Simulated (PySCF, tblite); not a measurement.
# C₆H₉GeNSi: geometry, infrared bands and NMR shifts

Aim: predict the infrared bands and NMR shifts of C₆H₉GeNSi (`c1cc2c(cn1)[CH2][GeH2][SiH2]2`).

Computed with tblite 0.8.0 and PySCF 2.14.0, with density-fitted response routines of our own, on a single molecule in the gas phase. Atoms count from 0, in the outputs and in this text.

## 1. Starting geometry

18 atoms, charge 0, multiplicity 1; geometry from: force field or distance geometry start.

Bonds of the start (Å): C0–C1 1.38, C1–C2 1.40, C2–C3 1.33, C3–C4 1.44, C4–N5 1.31, C3–C6 1.47, C6–Ge7 1.95, Ge7–Si8 2.36, N5–C0 1.35, Si8–C2 1.87, C0–H9 1.07, C1–H10 1.08, C4–H11 1.08, C6–H12 1.12, C6–H13 1.13, Ge7–H14 1.52, Ge7–H15 1.53, Si8–H16 1.44, Si8–H17 1.44.

## 2. Geometry optimisation with GFN2-xTB

Job settings and geometry (Å):

```
{"job": {"kind": "relax", "xc": "GFN2-xTB", "basis": "xTB"}, "charge": 0, "multiplicity": 1}
C      2.818100    -0.093100     0.220800
C      1.772200    -0.972100     0.045400
C      0.451100    -0.551800    -0.121300
C      0.142600     0.738700    -0.147700
C      1.251800     1.629300     0.046500
N      2.481300     1.211400     0.202500
C     -1.223700     1.230800    -0.352900
Ge    -2.400800    -0.055000     0.510200
Si    -0.972000    -1.746300    -0.313500
H      3.826700    -0.431900     0.363400
H      2.006700    -2.022000     0.062700
H      1.064600     2.692800     0.037500
H     -1.419900     2.242600     0.084900
H     -1.468500     1.219700    -1.450900
H     -2.331700    -0.076700     2.024800
H     -3.795800    -0.133200    -0.107000
H     -1.323600    -2.001500    -1.687800
H     -0.887800    -2.875400     0.570900
```

Launch:

```console
$ OMP_NUM_THREADS=1 python probes_run.py task.json out
```

One launch serves the whole session: the jobs run in the order shown.

Standard output:

```text
step      E/eV     max force
  0    -652.07545    3.807
  1    -652.38932    1.356
  2    -652.49543    0.775
  3    -652.58117    0.733
  4    -652.62589    0.658
  5    -652.66474    0.438
  6    -652.69362    0.320
  7    -652.71887    0.334
  8    -652.73579    0.282
  9    -652.74942    0.256
 10    -652.76251    0.257
 11    -652.77233    0.252
 12    -652.77852    0.161
 13    -652.78260    0.172
 14    -652.78568    0.155
 15    -652.78818    0.119
 16    -652.78979    0.081
 17    -652.79060    0.078
 18    -652.79115    0.074
 19    -652.79184    0.071
 20    -652.79275    0.084
 21    -652.79367    0.077
 22    -652.79437    0.080
 23    -652.79489    0.064
 24    -652.79541    0.076
 25    -652.79597    0.064
 26    -652.79646    0.054
 27    -652.79683    0.044
 28    -652.79720    0.054
 29    -652.79768    0.054
 30    -652.79830    0.065
 31    -652.79902    0.067
 32    -652.79981    0.073
 33    -652.80080    0.102
 34    -652.80216    0.125
 35    -652.80394    0.119
 36    -652.80589    0.119
 37    -652.80775    0.124
 38    -652.80939    0.096
 39    -652.81072    0.090
 40    -652.81172    0.063
 41    -652.81242    0.065
 42    -652.81297    0.058
 43    -652.81361    0.073
 44    -652.81452    0.076
 45    -652.81568    0.099
 46    -652.81684    0.101
 47    -652.81767    0.072
 48    -652.81818    0.072
 49    -652.81862    0.056
 50    -652.81909    0.061
 51    -652.81951    0.058
 52    -652.81980    0.039
 53    -652.81996    0.028
 54    -652.82009    0.031
 55    -652.82024    0.034
 56    -652.82043    0.040
 57    -652.82069    0.034
 58    -652.82089    0.033
 59    -652.82109    0.035
 60    -652.82131    0.041
 61    -652.82156    0.045
 62    -652.82183    0.043
 63    -652.82211    0.038
 64    -652.82239    0.038
 65    -652.82273    0.055
 66    -652.82315    0.073
 67    -652.82361    0.072
 68    -652.82400    0.049
 69    -652.82426    0.034
 70    -652.82446    0.044
 71    -652.82464    0.044
 72    -652.82482    0.033
 73    -652.82497    0.028
 74    -652.82509    0.028
 75    -652.82520    0.030
 76    -652.82529    0.026
 77    -652.82537    0.023
 78    -652.82545    0.017
 79    -652.82553    0.021
 80    -652.82561    0.026
 81    -652.82572    0.026
 82    -652.82580    0.018
 83    -652.82586    0.016
 84    -652.82591    0.018
 85    -652.82596    0.017
 86    -652.82600    0.013
 87    -652.82604    0.014
 88    -652.82609    0.019
 89    -652.82614    0.024
 90    -652.82620    0.020
 91    -652.82625    0.012
 92    -652.82627    0.011
 93    -652.82629    0.009
```

Relaxation path: (not every step is listed)

```
step  energy from step 0 (eV)  largest force (eV/Å)
   0                   0.0000                3.8074
   1                  -0.3139                1.3557
   2                  -0.4200                0.7746
   3                  -0.5057                0.7328
   4                  -0.5504                0.6585
   5                  -0.5893                0.4377
   6                  -0.6182                0.3198
   7                  -0.6434                0.3338
   8                  -0.6603                0.2820
  16                  -0.7143                0.0811
  24                  -0.7200                0.0760
  32                  -0.7244                0.0725
  40                  -0.7363                0.0631
  48                  -0.7427                0.0717
  56                  -0.7450                0.0397
  64                  -0.7469                0.0381
  72                  -0.7494                0.0331
  80                  -0.7502                0.0265
  88                  -0.7506                0.0194
  89                  -0.7507                0.0243
  90                  -0.7507                0.0201
  91                  -0.7508                0.0121
  92                  -0.7508                0.0112
  93                  -0.7508                0.0092
```

Close pairs (by a distance rule), those that changed most:

```
   bond  before (Å)  after (Å)  change (Å)
  C2–C3       1.327      1.400      +0.073
 C6–Ge7       1.945      1.996      +0.051
  C3–C4       1.436      1.393      -0.042
  C3–C6       1.467      1.500      +0.034
Ge7–Si8       2.362      2.332      -0.031
 C6–H13       1.125      1.095      -0.030
 C6–H12       1.120      1.091      -0.029
Si8–H17       1.437      1.463      +0.027
```

The final coordinates are the input of the step that follows.

## 3. Infrared spectrum with GFN2-xTB

Job settings and geometry (Å):

```
{"job": {"kind": "ir", "xc": "GFN2-xTB", "basis": "xTB"}, "charge": 0, "multiplicity": 1}
C      2.796067    -0.059481    -0.014040
C      1.804146    -1.021867    -0.089050
C      0.470338    -0.628999    -0.096741
C      0.190625     0.741272    -0.039104
C      1.272370     1.615048     0.047570
N      2.535777     1.235022     0.061706
C     -1.207863     1.282325    -0.091475
Ge    -2.530880    -0.162040     0.291767
Si    -0.975502    -1.851165    -0.113354
H      3.844534    -0.327640    -0.007562
H      2.061153    -2.069621    -0.134976
H      1.109720     2.685240     0.108501
H     -1.290646     2.145770     0.570551
H     -1.386633     1.660868    -1.103168
H     -3.080832     0.048210     1.680796
H     -3.733513     0.065442    -0.589339
H     -1.090434    -2.492005    -1.425140
H     -0.797186    -2.860061     0.931402
```

Standard output:

```text
mode    cm-1     km/mol
  1      33.0      1.76
  2     113.4      0.47
  3     190.2      0.42
  4     228.3      2.98
  5     272.4      0.23
  6     301.8     28.10
  7     367.6      1.08
  8     391.8      2.02
  9     408.8     12.34
 10     419.1     24.08
 11     466.9      1.16
 12     526.0     15.67
 13     544.7    154.51
 14     555.3     98.02
 15     574.1    185.91
 16     634.4     24.02
 17     666.3    115.36
 18     685.4     15.36
 19     703.0     76.34
 20     751.5     86.37
 21     768.0    208.96
 22     817.1     10.12
 23     837.3      7.88
 24     870.1    198.70
 25     901.1      0.07
 26     914.0      0.18
 27    1073.8     21.97
 28    1100.4      4.98
 29    1112.7      0.96
 30    1164.0      2.22
 31    1191.8      9.79
 32    1225.6      7.40
 33    1259.1     11.41
 34    1277.1      9.53
 35    1376.6     37.83
 36    1438.9     23.97
 37    1451.1      7.15
 38    1537.3     21.95
 39    1568.1     35.67
 40    1902.3    377.56
 41    1969.5    534.57
 42    2237.6    287.31
 43    2247.0    343.83
 44    2915.4     31.53
 45    2968.0     21.54
 46    3034.5     47.32
 47    3054.0     40.14
 48    3077.0     46.46
```

Hardware: 1 thread of Arm Neoverse V1, shared host.

Which atoms move in the most intense modes:

```
cm⁻¹  km/mol                                 atoms
 545   154.5          H14 27 %, H15 19 %, H16 15 %
 574   185.9  H16 24 %, C6 16 %, H15 12 %, C0 11 %
 768   209.0                    H16 44 %, H17 42 %
 870   198.7                    H15 47 %, H14 46 %
1902   377.6                    H14 52 %, H15 47 %
1970   534.6                    H15 52 %, H14 47 %
2238   287.3                              H16 95 %
2247   343.8                              H17 95 %
```

## 4. Shielding tensors: PBE0/pcSseg-1

Same as in step 3 but for these lines:

```diff
@@ -1,2 +1,2 @@
-{"job": {"kind": "ir", "xc": "GFN2-xTB", "basis": "xTB"}, "charge": 0, "multiplicity": 1}
+{"job": {"kind": "nmr", "xc": "PBE0", "basis": "pcSseg-1"}, "charge": 0, "multiplicity": 1}
 C      2.796067    -0.059481    -0.014040
```

With the program's defaults for keys left out, this is: GIAO PBE0/pcSseg-1 NMR shielding, non-relativistic, gas phase.

Standard output:

```text
coarse grid: 72280 points
cycle   1  E = -2654.2379799457  dE =  8.072e-01  |g| = 8.941e-01  |ddm| = 4.375e+00
cycle   2  E = -2654.2137704584  dE =  2.421e-02  |g| = 9.070e-01  |ddm| = 1.262e+00
cycle   3  E = -2654.3062907841  dE = -9.252e-02  |g| = 1.061e-01  |ddm| = 7.512e-01
cycle   4  E = -2654.3080422513  dE = -1.751e-03  |g| = 4.686e-02  |ddm| = 1.218e-01
cycle   5  E = -2654.3085071610  dE = -4.649e-04  |g| = 9.862e-03  |ddm| = 4.897e-02
cycle   6  E = -2654.3085285199  dE = -2.136e-05  |g| = 4.403e-03  |ddm| = 1.629e-02
cycle   7  E = -2654.3085335671  dE = -5.047e-06  |g| = 9.116e-04  |ddm| = 5.360e-03
final grid: 151552 points
cycle   8  E = -2654.3086095603  dE =  1.906e-07  |g| = 1.400e-03  |ddm| = 3.979e-03
cycle   9  E = -2654.3086086122  dE =  9.481e-07  |g| = 2.393e-03  |ddm| = 3.874e-03
cycle  10  E = -2654.3086100354  dE = -1.423e-06  |g| = 2.168e-04  |ddm| = 2.517e-03
cycle  11  E = -2654.3086100479  dE = -1.248e-08  |g| = 3.614e-05  |ddm| = 2.936e-04
cycle  12  E = -2654.3086100481  dE = -2.674e-10  |g| = 7.778e-06  |ddm| = 4.584e-05
converged SCF energy = -2654.3086100481

GIAO shielding tensors (ppm)
atom      isotropic    diamagn.    paramagn.     s11        s22        s33       span
  0 C       35.702     251.784    -216.082    -70.554     30.717    146.942    217.496
  1 C       52.007     255.712    -203.705    -63.517     51.509    168.030    231.547
  2 C       39.318     258.237    -218.919    -53.911      1.788    170.078    223.989
  3 C       37.460     263.658    -226.199    -72.160     20.056    164.483    236.643
  4 C       30.058     247.731    -217.673    -75.117     33.216    132.076    207.193
  5 N      -96.638     331.974    -428.612   -414.692   -176.721    301.499    716.192
  6 C      163.769     249.649     -85.879    132.965    165.636    192.707     59.742
  7 Ge    1585.638    2757.677   -1172.039   1521.336   1537.636   1697.943    176.607
  8 Si     415.007     882.002    -466.995    363.483    419.420    462.119     98.636
  9 H       22.953      28.625      -5.672     18.849     23.109     26.900      8.051
 10 H       24.053      31.940      -7.887     19.982     22.459     29.717      9.736
 11 H       22.676      31.103      -8.428     17.718     21.318     28.991     11.274
 12 H       28.780      31.314      -2.534     21.858     28.067     36.416     14.558
 13 H       28.857      30.755      -1.898     22.558     28.047     35.966     13.408
 14 H       27.765      29.579      -1.814     20.930     22.217     40.150     19.220
 15 H       27.736      29.319      -1.583     21.040     22.020     40.148     19.108
 16 H       26.884      28.701      -1.817     22.855     24.851     32.947     10.092
 17 H       27.048      28.858      -1.811     22.586     25.150     33.407     10.821
```

Run time: 87 s. Hardware: 1 thread of Arm Neoverse V1, shared host; peak memory 1.1 GiB.

The references, computed at this level on geometries of the same kind, shield at (ppm): 1H TMS 31.72, 13C TMS 186.9, 29Si TMS 349.2, 15N NH3 267.7, 73Ge GeMe4 1331. Their shielding less the atom's gives the shift. The references are single molecules in the gas phase, so shifts against H2O, NH3, PH3, H3PO4 or CFCl3 are not on the usual liquid scales and can be off by tens of ppm. Atoms listed in one row are averaged.

```
   atoms                                                    environment  σ (ppm)  δ (ppm)
      C4                            aromatic CH next to a ring nitrogen     30.1    156.9
      C0                            aromatic CH next to a ring nitrogen     35.7    151.2
      C3                                    substituted aromatic carbon     37.5    149.5
      C2                                    substituted aromatic carbon     39.3    147.6
      C1                                                    aromatic CH     52.0    134.9
      C6                      sp3 CH2 bonded to Ge, on an aromatic ring    163.8     23.2
     H11             hydrogen on an aromatic CH next to a ring nitrogen    22.68     9.04
      H9             hydrogen on an aromatic CH next to a ring nitrogen    22.95     8.76
     H10                                     hydrogen on an aromatic CH    24.05     7.66
H16, H17    hydrogen on a silicon bonded to C, Ge, in a 5-membered ring    26.97     4.75
H14, H15  hydrogen on a germanium bonded to C, Si, in a 5-membered ring    27.75     3.97
H12, H13       hydrogen on an sp3 CH2 bonded to Ge, on an aromatic ring    28.82     2.90
      N5                                    pyridine-type ring nitrogen    -96.6    364.4
     Ge7           germanium bonded to C, Si, 2 H, in a 5-membered ring     1586     -255
     Si8             silicon bonded to C, Ge, 2 H, in a 5-membered ring    415.0    -65.8
```

Charges from the same density, by scheme (e):

```
atoms  Mulliken    IAO  Hirshfeld  ESP fit
   C0      0.17  -0.02       0.01     0.53
   C1     -0.17  -0.17      -0.05    -0.72
   C2     -0.23  -0.25      -0.09     0.35
   C3     -0.36  -0.01       0.00    -0.28
   C4      0.25  -0.02       0.01     0.42
   N5     -0.41  -0.27      -0.16    -0.69
   C6     -0.36  -0.50      -0.15    -0.26
  Ge7     -0.01   0.33       0.24     0.14
  Si8      0.63   0.46       0.25     0.16
```

Mayer bond orders: C0–C1 1.41, C1–C2 1.40, C2–C3 1.35, C3–C4 1.38, C4–N5 1.50, C3–C6 1.00, C6–Ge7 0.92, Ge7–Si8 0.89, N5–C0 1.46, Si8–C2 0.86.

Ring of atoms C0, C1, C2, C3, C4, N5: NICS(0) -6.7, NICS(1) -11.0, NICS(1)zz -27.1 ppm (means of both faces).

Ring of atoms C2, C3, C6, Ge7, Si8: NICS(0) -1.0, NICS(1) -2.5, NICS(1)zz 2.1 ppm (means of both faces).

The fields below are evaluated on a grid from the run's orbitals.

Frontier orbitals at PBE0/pcSseg-1, with the share of their density that lies nearest to each atom:

```
orbital  energy (eV)                                   lies on
   HOMO        -7.21        N5 51 %; C0, C3, C4 about 6 % each
   LUMO        -1.22  C2 21 %; N5 18 %; C1, C4 about 12 % each
```

ELF in a plane through or near 12 of the atoms.

Values, 10 rows by 14 columns:
```
0.00 0.00 0.00 0.00 0.00 0.00 0.00 0.00 0.00 0.00 0.00 0.00 0.00 0.00
0.00 0.00 0.00 0.00 0.00 0.02 0.02 0.00 0.00 0.00 0.00 0.00 0.00 0.00
0.00 0.00 0.00 0.03 0.01 0.97 0.98 0.01 0.80 0.24 0.00 0.00 0.00 0.00
0.00 0.00 0.02 0.90 0.81 0.58 0.63 0.12 0.97 0.51 0.02 0.01 0.00 0.00
0.00 0.00 0.01 0.29 0.31 0.56 0.66 0.56 0.51 0.73 0.32 0.50 0.09 0.00
0.00 0.04 0.99 0.99 0.28 0.44 0.34 0.59 0.27 0.48 0.27 0.76 0.17 0.00
0.00 0.00 0.45 0.15 0.42 0.46 0.52 0.75 0.36 0.94 0.44 0.06 0.00 0.00
0.00 0.00 0.00 0.01 0.97 0.98 0.02 0.47 0.36 0.24 0.06 0.00 0.00 0.00
0.00 0.00 0.00 0.00 0.01 0.01 0.01 0.23 0.28 0.05 0.00 0.00 0.00 0.00
0.00 0.00 0.00 0.00 0.00 0.00 0.00 0.00 0.00 0.00 0.00 0.00 0.00 0.00
```
The map spans 12.9 Å across and 10.8 Å up, centred on the molecule. Atoms in the plane (x, y in Å): C0 (-2.8, -0.1), C1 (-1.8, -1.1), C2 (-0.5, -0.6), C3 (-0.2, 0.7), C4 (-1.3, 1.6), N5 (-2.6, 1.2), C6 (1.2, 1.3), Ge7 (2.5, -0.1), Si8 (1.0, -1.8), H9 (-3.8, -0.4), H10 (-2.0, -2.1), H11 (-1.2, 2.7).

log10 of the density (e/Å³) in the same plane.

Values, 10 rows by 14 columns:
```
-4.0 -4.0 -4.0 -4.0 -4.0 -4.0 -4.0 -4.0 -4.0 -4.0 -4.0 -4.0 -4.0 -4.0
-4.0 -4.0 -4.0 -4.0 -3.7 -2.8 -2.8 -3.3 -3.4 -3.7 -4.0 -4.0 -4.0 -4.0
-4.0 -4.0 -4.0 -2.5 -2.0 -0.7 -0.8 -1.8 -1.3 -1.8 -3.1 -4.0 -4.0 -4.0
-4.0 -4.0 -2.6 -1.0 -0.3  0.1 -0.2 -0.8  0.1 -0.8 -2.0 -2.6 -3.3 -4.0
-4.0 -3.4 -2.1 -0.6  0.6 -0.1  0.3  0.3  0.2 -0.2 -0.7 -1.3 -2.3 -3.7
-4.0 -2.7 -1.0  0.3  1.0 -0.2  0.3 -0.1 -0.6  0.9  0.5 -0.9 -2.1 -3.6
-4.0 -3.3 -2.0 -1.3 -0.5  0.3 -0.3 -0.1  0.6 -0.4 -1.1 -2.0 -2.8 -4.0
-4.0 -4.0 -3.9 -2.5 -1.1 -0.7 -1.6 -0.7 -0.4 -1.1 -2.1 -3.0 -4.0 -4.0
-4.0 -4.0 -4.0 -3.7 -2.8 -2.6 -2.5 -1.7 -1.5 -2.1 -3.1 -4.0 -4.0 -4.0
-4.0 -4.0 -4.0 -4.0 -4.0 -4.0 -3.7 -3.2 -3.1 -3.5 -4.0 -4.0 -4.0 -4.0
```
The map spans 12.9 Å across and 10.8 Å up, centred on the molecule. Atoms in the plane (x, y in Å): C0 (-2.8, -0.1), C1 (-1.8, -1.1), C2 (-0.5, -0.6), C3 (-0.2, 0.7), C4 (-1.3, 1.6), N5 (-2.6, 1.2), C6 (1.2, 1.3), Ge7 (2.5, -0.1), Si8 (1.0, -1.8), H9 (-3.8, -0.4), H10 (-2.0, -2.1), H11 (-1.2, 2.7).

On the surface of density 0.002 e/bohr³ the electrostatic potential runs from -1.74 V near N5 to 1.14 V near H10.

## 5. What came out

| quantity | value |
| --- | --- |
| strongest single infrared mode (GFN2-xTB) | 1970 cm⁻¹, 535 km/mol |
| zero-point energy (GFN2-xTB) | 77.4 kcal/mol |
| 13C shifts against TMS (PBE0/pcSseg-1) | 156.9, 151.2, 149.5, 147.6, 134.9, 23.2 ppm |
| 1H shifts against TMS (PBE0/pcSseg-1, means over atoms taken as alike) | 9.04, 8.76, 7.66, 4.75, 3.97, 2.90 ppm |
| 15N shifts against NH3 (PBE0/pcSseg-1) | 364.4 ppm |
| 73Ge shifts against GeMe4 (PBE0/pcSseg-1) | -255 ppm |
| 29Si shifts against TMS (PBE0/pcSseg-1) | -65.8 ppm |
| surface potential, least and greatest | -1.74 V and 1.14 V |

In words: The optimisation took 93 steps and gained 0.751 eV; among the close pairs (by a distance rule), C2–C3 changed most, from 1.327 to 1.400 Å. No mode is imaginary among the 48: a minimum at this level. The strongest single mode, at 1970 cm⁻¹, moves mainly H15 and H14. GFN2-xTB is a fitted tight-binding method: band positions and strengths are rough. Its intensities can rank the bands wrongly. At PBE0/pcSseg-1: Shielding is most anisotropic at N5 (span 716 ppm, paramagnetic term -429 ppm). NICS(1)zz of -27 ppm above the planar ring from C0 marks a diatropic (aromatic) ring current. At PBE0/pcSseg-1, counted by nearest atom on the grid, the HOMO lies on N5 51 %; C0, C3, C4 about 6 % each, the LUMO on C2 21 %; N5 18 %. Spin-orbit coupling is left out, which matters for shieldings and couplings at and beside the heavy atoms.
